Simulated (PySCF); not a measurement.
# C6H6BF3: runs on many settings

Aim: see how C6H6BF3 (`C=C/C(=C\C(=C)F)B(F)F`) answers to the choice of functional, basis, grid and SCF options.

Computed with PySCF 2.14.0, with density-fitted response routines of our own, on a single molecule in the gas phase. Atoms count from 0, in the outputs and in this text.

### Step 1. The starting structure

16 atoms, charge 0, multiplicity 1; geometry from: GFN2-xTB.

Bonds of the start (Å): C0–C1 1.33, C1–C2 1.46, C2–C3 1.36, C3–C4 1.44, C4–C5 1.33, C4–F6 1.35, C2–B7 1.56, B7–F8 1.32, B7–F9 1.32, C0–H10 1.08, C0–H11 1.08, C1–H12 1.08, C3–H13 1.08, C5–H14 1.07, C5–H15 1.07.

### Step 2. Ultraviolet spectrum: wB97X-D/def2-SVPD

What the job is given:

```
{"job": {"kind": "uv", "xc": "wB97X-D", "basis": "def2-SVPD", "nstates": 3, "ntriplets": 2, "tda": true, "scf": {"level_shift": 0.1, "conv": 1e-07}}, "charge": 0, "multiplicity": 1}
C     -2.492797    -0.347470    -1.055142
C     -1.428738    -0.496883    -0.272614
C     -0.423301     0.538321    -0.050335
C      0.861414     0.267052     0.307830
C      1.530281    -0.995379     0.490483
C      2.798883    -1.123620     0.883570
F      0.837680    -2.128168     0.237625
B     -0.798761     2.050300    -0.168283
F      0.108460     2.999147    -0.001238
F     -2.008209     2.523679    -0.391221
H     -2.686935     0.559893    -1.600281
H     -3.201740    -1.146952    -1.186326
H     -1.274918    -1.441459     0.227385
H      1.523277     1.106868     0.471013
H      3.247022    -2.094051     0.997350
H      3.400785    -0.262332     1.098772
```

With the program's defaults for keys left out, this is: TDA wB97X-D/def2-SVPD, vertical, gas phase, core orbitals frozen in the response.

On the command line:

```
$ OMP_NUM_THREADS=1 python probes_run.py task.json out
```

One launch serves the whole session: the jobs run in the order shown.

What it wrote:

```text
final grid: 145504 points
cycle   1  E = -555.9848841595  dE =  1.632e+00  |g| = 8.276e-01  |ddm| = 7.718e+00
cycle   2  E = -556.0354688639  dE = -5.058e-02  |g| = 7.800e-01  |ddm| = 2.442e+00
cycle   3  E = -556.1294383946  dE = -9.397e-02  |g| = 6.345e-02  |ddm| = 1.018e+00
cycle   4  E = -556.1306055813  dE = -1.167e-03  |g| = 2.560e-02  |ddm| = 2.929e-01
cycle   5  E = -556.1307973957  dE = -1.918e-04  |g| = 9.621e-03  |ddm| = 9.388e-02
cycle   6  E = -556.1308254015  dE = -2.801e-05  |g| = 2.775e-03  |ddm| = 3.400e-02
cycle   7  E = -556.1308304487  dE = -5.047e-06  |g| = 1.115e-03  |ddm| = 1.668e-02
cycle   8  E = -556.1308315022  dE = -1.053e-06  |g| = 4.898e-04  |ddm| = 6.298e-03
cycle   9  E = -556.1308317210  dE = -2.189e-07  |g| = 2.099e-04  |ddm| = 2.090e-03
cycle  10  E = -556.1308317660  dE = -4.494e-08  |g| = 7.163e-05  |ddm| = 9.169e-04
level shift removed, Fock matrix diagonalised once more
converged SCF energy = -556.1308317660

Static polarisability (au): isotropic 99.635, principal 56.301 81.383 161.221

Singlet excitations
state   eV       nm        f      main configurations
  1   4.8021    258.2   0.85262   H->L 0.91
  2   5.8659    211.4   0.22319   H-1->L 0.70, H-2->L 0.14
  3   6.2530    198.3   0.03883   H-2->L 0.72, H-1->L 0.11

Triplet excitations (Tamm-Dancoff, eV): 2.4778 4.0751
```

Run time: 2.4 min. Hardware: 1 thread of AMD EPYC, shared host; peak memory 1.1 GiB.

Frontier orbitals and where they lie:

| orbital | eV | atoms |
| --- | --- | --- |
| HOMO−3 | -12.05 | C2 22 %, C3 20 %, C1 13 % |
| HOMO−2 | -11.52 | C2 16 %, C1 16 %, C3 9 % |
| HOMO−1 | -10.41 | C1 20 %, C0 17 %, C5 16 % |
| HOMO | -8.61 | C0 18 %, C5 16 %, C2 15 % |
| LUMO | -0.71 | C3 20 %, C2 18 %, C5 17 % |
| LUMO+1 | 1.83 | C1 25 %, C0 23 %, B7 14 % |
| LUMO+2 | 1.86 | B7 48 %, C3 7 %, F8 6 % |

With each of the 3 states as a Gaussian band of 0.4 eV half-width at 1/e, the curve within the window shown has maxima at 258 nm (ε 35,000), 210 nm (ε 9,700) L/(mol cm). Beyond the last state computed it falls off for lack of states. The curve at chosen wavelengths:

```json
{"nm": "189", "ε (L/mol/cm)": "1369"}
{"nm": "193", "ε (L/mol/cm)": "2679"}
{"nm": "197", "ε (L/mol/cm)": "4542"}
{"nm": "202", "ε (L/mol/cm)": "7246"}
{"nm": "206", "ε (L/mol/cm)": "8997"}
{"nm": "210", "ε (L/mol/cm)": "9713"}
{"nm": "214", "ε (L/mol/cm)": "9189"}
{"nm": "218", "ε (L/mol/cm)": "7795"}
{"nm": "223", "ε (L/mol/cm)": "6011"}
{"nm": "227", "ε (L/mol/cm)": "5574"}
{"nm": "231", "ε (L/mol/cm)": "6713"}
{"nm": "235", "ε (L/mol/cm)": "9712"}
{"nm": "239", "ε (L/mol/cm)": "14417"}
{"nm": "244", "ε (L/mol/cm)": "21704"}
{"nm": "248", "ε (L/mol/cm)": "27419"}
{"nm": "252", "ε (L/mol/cm)": "31863"}
{"nm": "256", "ε (L/mol/cm)": "34238"}
{"nm": "260", "ε (L/mol/cm)": "34230"}
{"nm": "265", "ε (L/mol/cm)": "31213"}
{"nm": "269", "ε (L/mol/cm)": "27122"}
{"nm": "273", "ε (L/mol/cm)": "22338"}
{"nm": "277", "ε (L/mol/cm)": "17522"}
{"nm": "281", "ε (L/mol/cm)": "13147"}
{"nm": "286", "ε (L/mol/cm)": "8677"}
{"nm": "290", "ε (L/mol/cm)": "5975"}
{"nm": "294", "ε (L/mol/cm)": "3982"}
```

Ground-state properties from the same run:

| property | computed |
| --- | --- |
| dipole moment (D) | 1.77 |
| polarisability (Å³) | 14.76 |
| HOMO–LUMO gap (eV) | 7.89 |
| −ε(HOMO) (eV) | 8.61 |

### Step 3. Ultraviolet spectrum: HF/def2-SVPD

The job, as its differences from that of step 2:

```diff
@@ -1,2 +1,2 @@
-{"job": {"kind": "uv", "xc": "wB97X-D", "basis": "def2-SVPD", "nstates": 3, "ntriplets": 2, "tda": true, "scf": {"level_shift": 0.1, "conv": 1e-07}}, "charge": 0, "multiplicity": 1}
+{"job": {"kind": "uv", "xc": "HF", "basis": "def2-SVPD", "nstates": 12, "ntriplets": 2, "tda": true}, "charge": 0, "multiplicity": 1}
 C     -2.492797    -0.347470    -1.055142
```

With the program's defaults for keys left out, this is: TDA HF/def2-SVPD, vertical, gas phase, core orbitals frozen in the response.

What it wrote:

```text
final grid: 145504 points
cycle   1  E = -553.1859324919  dE =  2.106e+00  |g| = 8.362e-01  |ddm| = 7.152e+00
cycle   2  E = -553.3332621621  dE = -1.473e-01  |g| = 4.394e-01  |ddm| = 2.494e+00
cycle   3  E = -553.3689273511  dE = -3.567e-02  |g| = 9.525e-02  |ddm| = 1.032e+00
cycle   4  E = -553.3718542119  dE = -2.927e-03  |g| = 2.071e-02  |ddm| = 3.413e-01
cycle   5  E = -553.3720073549  dE = -1.531e-04  |g| = 5.993e-03  |ddm| = 8.910e-02
cycle   6  E = -553.3720246206  dE = -1.727e-05  |g| = 2.414e-03  |ddm| = 2.639e-02
cycle   7  E = -553.3720278933  dE = -3.273e-06  |g| = 5.718e-04  |ddm| = 1.360e-02
cycle   8  E = -553.3720281275  dE = -2.343e-07  |g| = 1.985e-04  |ddm| = 2.980e-03
cycle   9  E = -553.3720281466  dE = -1.906e-08  |g| = 5.916e-05  |ddm| = 8.596e-04
cycle  10  E = -553.3720281487  dE = -2.097e-09  |g| = 2.305e-05  |ddm| = 2.561e-04
cycle  11  E = -553.3720281491  dE = -4.120e-10  |g| = 1.160e-05  |ddm| = 1.101e-04
converged SCF energy = -553.3720281491

Static polarisability (au): isotropic 96.828, principal 54.428 74.344 161.711

Singlet excitations
state   eV       nm        f      main configurations
  1   5.2168    237.7   1.21751   H->L 0.94
  2   6.7879    182.7   0.00772   H->L+1 0.73
  3   7.1758    172.8   0.10174   H-1->L 0.79
  4   7.3018    169.8   0.20205   H->L+5 0.50, H->L+3 0.11, H->L+2 0.10
  5   7.6378    162.3   0.06889   H->L+2 0.47, H->L+5 0.12, H->L+3 0.08
  6   7.8625    157.7   0.04869   H->L+3 0.48, H->L+2 0.14
  7   7.8911    157.1   0.03579   H-3->L 0.40, H-2->L 0.27
  8   8.3220    149.0   0.03411   H->L+4 0.68
  9   8.4587    146.6   0.02584   H->L+9 0.30, H-2->L 0.19, H-3->L 0.15
 10   8.6157    143.9   0.00634   H->L+6 0.55, H->L+7 0.11, H->L+10 0.09
 11   8.7231    142.1   0.02115   H->L+9 0.27, H-2->L 0.24, H-3->L 0.12
 12   8.8616    139.9   0.00209   H->L+7 0.20, H->L+8 0.17, H-1->L+4 0.14

Triplet excitations (Tamm-Dancoff, eV): 2.0692 3.5554
```

Run time: 61 s. Hardware: 1 thread of AMD EPYC, shared host; peak memory 1.2 GiB.

In short: HOMO -8.83 eV, LUMO 1.12 eV; lowest singlet 5.22 eV.

### Step 4. Ultraviolet spectrum: PW91/def2-SVPD

The job, as its differences from that of step 3:

```diff
@@ -1,2 +1,2 @@
-{"job": {"kind": "uv", "xc": "HF", "basis": "def2-SVPD", "nstates": 12, "ntriplets": 2, "tda": true}, "charge": 0, "multiplicity": 1}
+{"job": {"kind": "uv", "xc": "PW91", "basis": "def2-SVPD", "nstates": 3, "ntriplets": 2, "tda": false, "scf": {"damp": 0.3}}, "charge": 0, "multiplicity": 1}
 C     -2.492797    -0.347470    -1.055142
```

With the program's defaults for keys left out, this is: TDDFT PW91/def2-SVPD, vertical, gas phase, core orbitals frozen in the response.

What it wrote:

```text
damping 0.30 in the first 6 cycles
final grid: 145504 points
cycle   1  E = -555.9883336123  dE =  1.117e+00  |g| = 8.132e-01  |ddm| = 9.748e+00
cycle   2  E = -556.0154516359  dE = -2.712e-02  |g| = 7.589e-01  |ddm| = 2.296e+00
cycle   3  E = -555.9733243264  dE =  4.213e-02  |g| = 8.392e-01  |ddm| = 2.066e+00
cycle   4  E = -555.8023268603  dE =  1.710e-01  |g| = 1.157e+00  |ddm| = 3.016e+00
cycle   5  E = -555.4049303933  dE =  3.974e-01  |g| = 1.601e+00  |ddm| = 4.643e+00
cycle   6  E = -548.2310016612  dE =  7.174e+00  |g| = 5.260e+00  |ddm| = 2.514e+01
cycle   7  E = -462.0648492455  dE =  8.617e+01  |g| = 1.238e+01  |ddm| = 1.377e+02
cycle   8  E = -546.5863752726  dE = -8.452e+01  |g| = 5.076e+00  |ddm| = 1.387e+02
cycle   9  E = -546.2337617880  dE =  3.526e-01  |g| = 3.862e+00  |ddm| = 2.197e+01
cycle  10  E = -553.4731641889  dE = -7.239e+00  |g| = 2.796e+00  |ddm| = 1.384e+01
[... 3 cycles left out ...]
cycle  14  E = -556.1235738611  dE = -1.475e-02  |g| = 4.272e-02  |ddm| = 3.917e-01
cycle  15  E = -556.1234913588  dE =  8.250e-05  |g| = 3.689e-02  |ddm| = 1.400e-01
cycle  16  E = -556.1238393905  dE = -3.480e-04  |g| = 1.491e-02  |ddm| = 8.110e-02
cycle  17  E = -556.1238926813  dE = -5.329e-05  |g| = 5.855e-03  |ddm| = 3.058e-02
cycle  18  E = -556.1239008270  dE = -8.146e-06  |g| = 1.285e-03  |ddm| = 1.204e-02
cycle  19  E = -556.1239012883  dE = -4.612e-07  |g| = 5.097e-04  |ddm| = 3.380e-03
cycle  20  E = -556.1239013341  dE = -4.583e-08  |g| = 2.571e-04  |ddm| = 1.267e-03
cycle  21  E = -556.1239013496  dE = -1.552e-08  |g| = 9.747e-05  |ddm| = 6.780e-04
cycle  22  E = -556.1239013510  dE = -1.369e-09  |g| = 6.692e-05  |ddm| = 2.891e-04
cycle  23  E = -556.1239013520  dE = -9.863e-10  |g| = 8.846e-06  |ddm| = 1.145e-04
converged SCF energy = -556.1239013520

Static polarisability (au): isotropic 104.295, principal 56.578 87.642 168.665

Singlet excitations
state   eV       nm        f      main configurations
  1   3.8598    321.2   0.35525   H->L 0.83, H-1->L 0.10
  2   4.6240    268.1   0.18459   H-1->L 0.74, H->L 0.11
  3   5.0459    245.7   0.00176   H-2->L 0.93

Triplet excitations (Tamm-Dancoff, eV): 2.2989 3.7042
```

Run time: 4 min. Hardware: 1 thread of AMD EPYC, shared host; peak memory 1 GiB.

In short: HOMO -6.04 eV, LUMO -3.25 eV; lowest singlet 3.86 eV.

### Step 5. TDDFT and polarisability: PBE0/cc-pVDZ

The job, as its differences from that of step 4:

```diff
@@ -1,2 +1,2 @@
-{"job": {"kind": "uv", "xc": "PW91", "basis": "def2-SVPD", "nstates": 3, "ntriplets": 2, "tda": false, "scf": {"damp": 0.3}}, "charge": 0, "multiplicity": 1}
+{"job": {"kind": "uv", "xc": "PBE0", "basis": "cc-pVDZ", "nstates": 25, "ntriplets": 2, "tda": false}, "charge": 0, "multiplicity": 1}
 C     -2.492797    -0.347470    -1.055142
```

Level: TDDFT PBE0/cc-pVDZ, vertical, gas phase, core orbitals frozen in the response.

What it wrote:

```text
coarse grid: 14584 points
cycle   1  E = -556.0060517078  dE =  1.463e+00  |g| = 7.757e-01  |ddm| = 8.025e+00
cycle   2  E = -555.9159937943  dE =  9.006e-02  |g| = 1.075e+00  |ddm| = 2.527e+00
cycle   3  E = -556.1137652554  dE = -1.978e-01  |g| = 1.144e-01  |ddm| = 1.426e+00
cycle   4  E = -556.1167749238  dE = -3.010e-03  |g| = 5.026e-02  |ddm| = 2.479e-01
cycle   5  E = -556.1173924414  dE = -6.175e-04  |g| = 1.680e-02  |ddm| = 8.837e-02
cycle   6  E = -556.1174610220  dE = -6.858e-05  |g| = 2.944e-03  |ddm| = 2.931e-02
cycle   7  E = -556.1174629978  dE = -1.976e-06  |g| = 9.870e-04  |ddm| = 5.868e-03
final grid: 145504 points
cycle   8  E = -556.1269058156  dE = -6.405e-05  |g| = 7.603e-03  |ddm| = 7.775e-02
cycle   9  E = -556.1269027287  dE =  3.087e-06  |g| = 8.795e-03  |ddm| = 2.828e-02
cycle  10  E = -556.1269205282  dE = -1.780e-05  |g| = 1.462e-03  |ddm| = 1.457e-02
cycle  11  E = -556.1269209516  dE = -4.234e-07  |g| = 3.207e-04  |ddm| = 2.403e-03
cycle  12  E = -556.1269209720  dE = -2.041e-08  |g| = 1.821e-04  |ddm| = 7.206e-04
cycle  13  E = -556.1269209797  dE = -7.735e-09  |g| = 2.629e-05  |ddm| = 2.658e-04
cycle  14  E = -556.1269209799  dE = -1.510e-10  |g| = 9.479e-06  |ddm| = 6.258e-05
converged SCF energy = -556.1269209799

Static polarisability (au): isotropic 88.021, principal 36.744 72.335 154.983

Singlet excitations
state   eV       nm        f      main configurations
  1   4.3573    284.5   0.54835   H->L 0.94
  2   5.3315    232.6   0.15418   H-1->L 0.83
  3   5.8648    211.4   0.00325   H-2->L 0.88
  4   6.2539    198.3   0.14362   H->L+1 0.84
  5   6.7085    184.8   0.06645   H-3->L 0.76, H->L+2 0.09
  6   7.2766    170.4   0.02256   H-4->L 0.77, H->L+2 0.10
  7   7.3641    168.4   0.03361   H->L+2 0.53, H-4->L 0.12, H->L+3 0.11
  8   7.4370    166.7   0.00061   H->L+3 0.84
  9   7.5828    163.5   0.00740   H-5->L 0.88
 10   7.8196    158.6   0.03558   H-6->L 0.59, H-1->L+1 0.10, H-2->L+1 0.10
 11   7.8905    157.1   0.06804   H-1->L+1 0.60, H-6->L 0.24
 12   8.1007    153.1   0.00313   H-7->L 0.90
 13   8.1436    152.2   0.01221   H-2->L+1 0.53, H->L+4 0.23, H-1->L+1 0.11
 14   8.1797    151.6   0.00186   H->L+4 0.66, H-2->L+1 0.22
 15   8.4446    146.8   0.00799   H->L+5 0.67, H-8->L 0.19
 16   8.5063    145.8   0.00566   H-8->L 0.67, H->L+5 0.22
 17   8.6446    143.4   0.00186   H->L+6 0.81
 18   8.7723    141.3   0.07436   H-1->L+2 0.90
 19   8.9326    138.8   0.02987   H-3->L+1 0.63, H-9->L 0.08
 20   8.9891    137.9   0.02711   H-9->L 0.84
 21   9.0414    137.1   0.00805   H-1->L+3 0.74, H->L+6 0.09
 22   9.2231    134.4   0.01254   H-10->L 0.65, H->L+7 0.12
 23   9.3588    132.5   0.01284   H-2->L+2 0.78
 24   9.4586    131.1   0.01079   H->L+7 0.64, H-10->L 0.10
 25   9.4898    130.6   0.00425   H->L+8 0.77, H-1->L+3 0.09

Triplet excitations (Tamm-Dancoff, eV): 2.3468 3.8882
```

It took 2.4 min on 1 thread of AMD EPYC, shared host; peak memory 1 GiB.

This run: HOMO -6.72 eV, LUMO -2.16 eV; lowest singlet 4.36 eV.

(Part 1 of 2 ends here.)
